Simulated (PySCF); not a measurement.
# CH₄BrClSi: core binding energies at several levels of theory, part 3 of 3

PySCF 2.14.0. Atoms count from 0.

### Step 10. Core-electron binding energies: SCAN, non-relativistic

Job settings and geometry (Å):

```
{"job": {"kind": "xps", "x2c": false}, "charge": 0, "multiplicity": 1}
Si    -0.021360    -0.250405     0.231912
C      1.851494     0.055003     0.069059
Cl     2.737988    -1.083005     1.106742
Br     2.240876     1.908543     0.517735
H     -0.401645    -0.040287     1.654675
H     -0.302379    -1.654308    -0.188544
H     -0.736956     0.703011    -0.664354
H      2.222537    -0.083289    -0.954679
```

With the program's defaults for keys left out, this is: delta-SCF UKS SCAN, pcX-2 on the ionised atom, pcseg-1 elsewhere, non-relativistic.

The log of the run:

```text
ground state, core basis on atom 0 (Si), 139 functions
  cycle   1  E = -3364.06047901  |g| = 3.35e-01
  cycle   2  E = -3364.05723914  |g| = 2.18e-01
  cycle   3  E = -3364.06135587  |g| = 1.74e-01
  cycle   4  E = -3364.06957919  |g| = 4.06e-02
  cycle   5  E = -3364.06998734  |g| = 7.69e-03
  cycle   6  E = -3364.07001554  |g| = 1.29e-03
  cycle   7  E = -3364.07001262  |g| = 3.68e-04
  E(ground) = -3364.20731630 Eh
hole in Si 1s of atom 0
  cycle   1  E = -3295.29032194  |g| = 4.32e+00
  cycle   2  E = -3295.19827172  |g| = 2.19e+00
  cycle   3  E = -3295.87805120  |g| = 8.38e-01
  cycle   4  E = -3296.25259277  |g| = 4.06e-01
  cycle   5  E = -3296.31670503  |g| = 2.20e-01
  cycle   6  E = -3296.34307192  |g| = 3.08e-02
  cycle   7  E = -3296.34353421  |g| = 9.67e-03
  cycle   8  E = -3296.34358866  |g| = 2.35e-03
  cycle   9  E = -3296.34359421  |g| = 1.08e-03
  cycle  10  E = -3296.34359577  |g| = 3.01e-04
  E(ion) = -3296.48699208 Eh   <S^2> = 0.7525   hole on atom = 1.000   binding energy = 1842.764 eV
hole in Si 2p of atom 0
  cycle   1  E = -3359.78030677  |g| = 1.23e+00
  cycle   2  E = -3359.57724886  |g| = 1.13e+00
  cycle   3  E = -3360.04194124  |g| = 3.07e-01
  cycle   4  E = -3360.09012110  |g| = 1.61e-01
  cycle   5  E = -3360.10116025  |g| = 7.14e-02
  cycle   6  E = -3360.10406739  |g| = 8.55e-03
  cycle   7  E = -3360.10410902  |g| = 2.95e-03
  cycle   8  E = -3360.10411237  |g| = 7.70e-04
  cycle   9  E = -3360.10411260  |g| = 4.32e-04
  E(ion) = -3360.25189596 Eh   <S^2> = 0.7526   hole on atom = 1.002   binding energy = 107.632 eV
  2p3/2 = 107.411 eV   2p1/2 = 108.027 eV
ground state, core basis on atom 1 (C), 128 functions
  cycle   1  E = -3364.04015103  |g| = 4.62e-02
  cycle   2  E = -3364.04018152  |g| = 2.30e-02
  cycle   3  E = -3364.04023108  |g| = 2.02e-02
  cycle   4  E = -3364.04034251  |g| = 6.74e-03
  cycle   5  E = -3364.04035639  |g| = 5.03e-04
  cycle   6  E = -3364.04035769  |g| = 1.09e-04
  E(ground) = -3364.21720763 Eh
hole in C 1s of atom 1
  cycle   1  E = -3352.68553731  |g| = 1.51e+00
  cycle   2  E = -3350.95838003  |g| = 2.38e+00
  cycle   3  E = -3353.14640788  |g| = 5.17e-01
  cycle   4  E = -3353.24892277  |g| = 2.42e-01
  cycle   5  E = -3353.27942923  |g| = 3.36e-02
  cycle   6  E = -3353.27993113  |g| = 1.35e-02
  cycle   7  E = -3353.28005908  |g| = 6.54e-03
  cycle   8  E = -3353.28009987  |g| = 2.33e-03
  cycle   9  E = -3353.28010770  |g| = 1.26e-03
  cycle  10  E = -3353.28011072  |g| = 4.51e-04
  E(ion) = -3353.45153004 Eh   <S^2> = 0.7861   hole on atom = 1.000   binding energy = 292.949 eV
ground state, core basis on atom 2 (Cl), 139 functions
  cycle   1  E = -3364.05735069  |g| = 3.44e-02
  cycle   2  E = -3364.05737307  |g| = 1.73e-02
  cycle   3  E = -3364.05741167  |g| = 1.24e-02
  cycle   4  E = -3364.05744183  |g| = 4.43e-03
  cycle   5  E = -3364.05744682  |g| = 1.18e-03
  cycle   6  E = -3364.05744973  |g| = 1.93e-04
  E(ground) = -3364.22014858 Eh
hole in Cl 1s of atom 2
  cycle   1  E = -3259.22267809  |g| = 5.42e+00
  cycle   2  E = -3258.73260403  |g| = 2.44e+00
  cycle   3  E = -3258.99691272  |g| = 1.52e+00
  cycle   4  E = -3260.43335957  |g| = 2.10e-01
  cycle   5  E = -3260.43546217  |g| = 1.92e-01
  cycle   6  E = -3260.45463079  |g| = 5.85e-02
  cycle   7  E = -3260.45637273  |g| = 1.08e-02
  cycle   8  E = -3260.45645555  |g| = 2.18e-03
  cycle   9  E = -3260.45645825  |g| = 9.17e-04
  cycle  10  E = -3260.45645849  |g| = 3.83e-04
  E(ion) = -3260.62787629 Eh   <S^2> = 0.7531   hole on atom = 1.000   binding energy = 2818.889 eV
hole in Cl 2p of atom 2
  cycle   1  E = -3355.97803689  |g| = 1.70e+00
  cycle   2  E = -3355.09686367  |g| = 1.67e+00
  cycle   3  E = -3356.04210569  |g| = 7.60e-01
  cycle   4  E = -3356.41679415  |g| = 2.25e-01
  cycle   5  E = -3356.43226828  |g| = 1.47e-01
  cycle   6  E = -3356.44343744  |g| = 1.95e-02
  cycle   7  E = -3356.44361266  |g| = 5.78e-03
  cycle   8  E = -3356.44362799  |g| = 1.49e-03
  cycle   9  E = -3356.44363044  |g| = 4.66e-04
  E(ion) = -3356.61513539 Eh   <S^2> = 0.7521   hole on atom = 1.001   binding energy = 206.943 eV
  2p3/2 = 206.333 eV   2p1/2 = 207.960 eV
```

It took 17 s on 1 thread of Arm Neoverse V1, shared host; peak memory 0.52 GiB.

Binding energies by hole, beside the orbital energy of the ground state; the difference holds orbital relaxation and, for a density functional, its self-interaction error:

| hole | stands for | environment | ΔSCF (eV; 2p as the shell's mean) | −ε (eV) | ⟨S²⟩ |
| --- | --- | --- | --- | --- | --- |
| Si1s on Si0 | Si0 | silicon bonded to C, 3 H | 1842.76 | 1789.8 | 0.753 |
| Si2p on Si0 | Si0 | silicon bonded to C, 3 H | 107.62 | 96.8 | 0.753 |
| C1s on C1 | C1 | sp3 CH bonded to Br and Cl and Si | 292.95 | 276.6 | 0.786 |
| Cl1s on Cl2 | Cl2 | chlorine bonded to C | 2818.89 | 2754.1 | 0.753 |
| Cl2p on Cl2 | Cl2 | chlorine bonded to C | 206.88 | 193.8 | 0.752 |

With the spin-orbit splitting: Si0 2p3/2 107.41, 2p1/2 108.03 eV; Cl2 2p3/2 206.33, 2p1/2 207.96 eV. The table gives each 2p level as the mean over the whole 2p shell (two parts 2p3/2, one part 2p1/2), which differs a little from the single hole in the log.

### Step 11. Summary of results

The summary covers parts 1 to 3.

| quantity | value |
| --- | --- |
| point group | C1 |
| rotational constants (main isotopes) | 3.09, 1.77, 1.17 GHz |
| Si1s binding energies, SCAN/pcX-2 | Si0 1847.10 eV |
| Si2p binding energies, SCAN/pcX-2 | Si0 107.56 eV |
| C1s binding energies, SCAN/pcX-2 | C1 293.05 eV |
| Cl1s binding energies, SCAN/pcX-2 | Cl2 2828.93 eV |
| Cl2p binding energies, SCAN/pcX-2 | Cl2 206.89 eV |
| Si1s binding energies, B3LYP/pcX-2 | Si0 1845.73 eV |
| Si2p binding energies, B3LYP/pcX-2 | Si0 107.51 eV |
| C1s binding energies, B3LYP/pcX-2 | C1 292.94 eV |
| Cl1s binding energies, B3LYP/pcX-2 | Cl2 2826.53 eV |
| Cl2p binding energies, B3LYP/pcX-2 | Cl2 206.45 eV |
| Si1s binding energies, PBE0/pcX-2 | Si0 1844.89 eV |
| Si2p binding energies, PBE0/pcX-2 | Si0 107.18 eV |
| C1s binding energies, PBE0/pcX-2 | C1 292.57 eV |
| Cl1s binding energies, PBE0/pcX-2 | Cl2 2825.95 eV |
| Cl2p binding energies, PBE0/pcX-2 | Cl2 206.30 eV |
| Si1s binding energies, PBE/pcX-2 | Si0 1843.70 eV |
| Si2p binding energies, PBE/pcX-2 | Si0 106.81 eV |
| C1s binding energies, PBE/pcX-2 | C1 292.06 eV |
| Cl1s binding energies, PBE/pcX-2 | Cl2 2824.43 eV |
| Cl2p binding energies, PBE/pcX-2 | Cl2 205.80 eV |
| Si1s binding energies, HF/pcX-2 | Si0 1848.07 eV |
| Si2p binding energies, HF/pcX-2 | Si0 107.08 eV |
| Cl1s binding energies, HF/pcX-2 | Cl2 2829.99 eV |
| Cl2p binding energies, HF/pcX-2 | Cl2 206.38 eV |
| Si1s binding energies, SCAN/pcX-1 | Si0 1847.16 eV |
| Si2p binding energies, SCAN/pcX-1 | Si0 107.71 eV |
| C1s binding energies, SCAN/pcX-1 | C1 293.04 eV |
| Cl1s binding energies, SCAN/pcX-1 | Cl2 2828.95 eV |
| Cl2p binding energies, SCAN/pcX-1 | Cl2 206.99 eV |
| Si1s binding energies, SCAN/def2-TZVP | Si0 1850.95 eV |
| Si2p binding energies, SCAN/def2-TZVP | Si0 107.82 eV |
| C1s binding energies, SCAN/def2-TZVP | C1 293.49 eV |
| Cl1s binding energies, SCAN/def2-TZVP | Cl2 2833.10 eV |
| Cl2p binding energies, SCAN/def2-TZVP | Cl2 207.45 eV |
| Si1s binding energies, SCAN/pcX-2, non-relativistic | Si0 1842.76 eV |
| Si2p binding energies, SCAN/pcX-2, non-relativistic | Si0 107.62 eV |
| C1s binding energies, SCAN/pcX-2, non-relativistic | C1 292.95 eV |
| Cl1s binding energies, SCAN/pcX-2, non-relativistic | Cl2 2818.89 eV |
| Cl2p binding energies, SCAN/pcX-2, non-relativistic | Cl2 206.88 eV |

Single values in the summary come from the first sound run of each kind (SCAN/pcX-2), which need not be the best level. The start of the PBE0/def2-SVP relaxation was shaken at random by about 0.01 Å, so part of the energy gained, and of the first lengths quoted, undoes that. The optimisation took 3 steps and gained 0.074 eV; among the close pairs (by a distance rule), Si0–H5 changed most, from 1.436 to 1.492 Å.
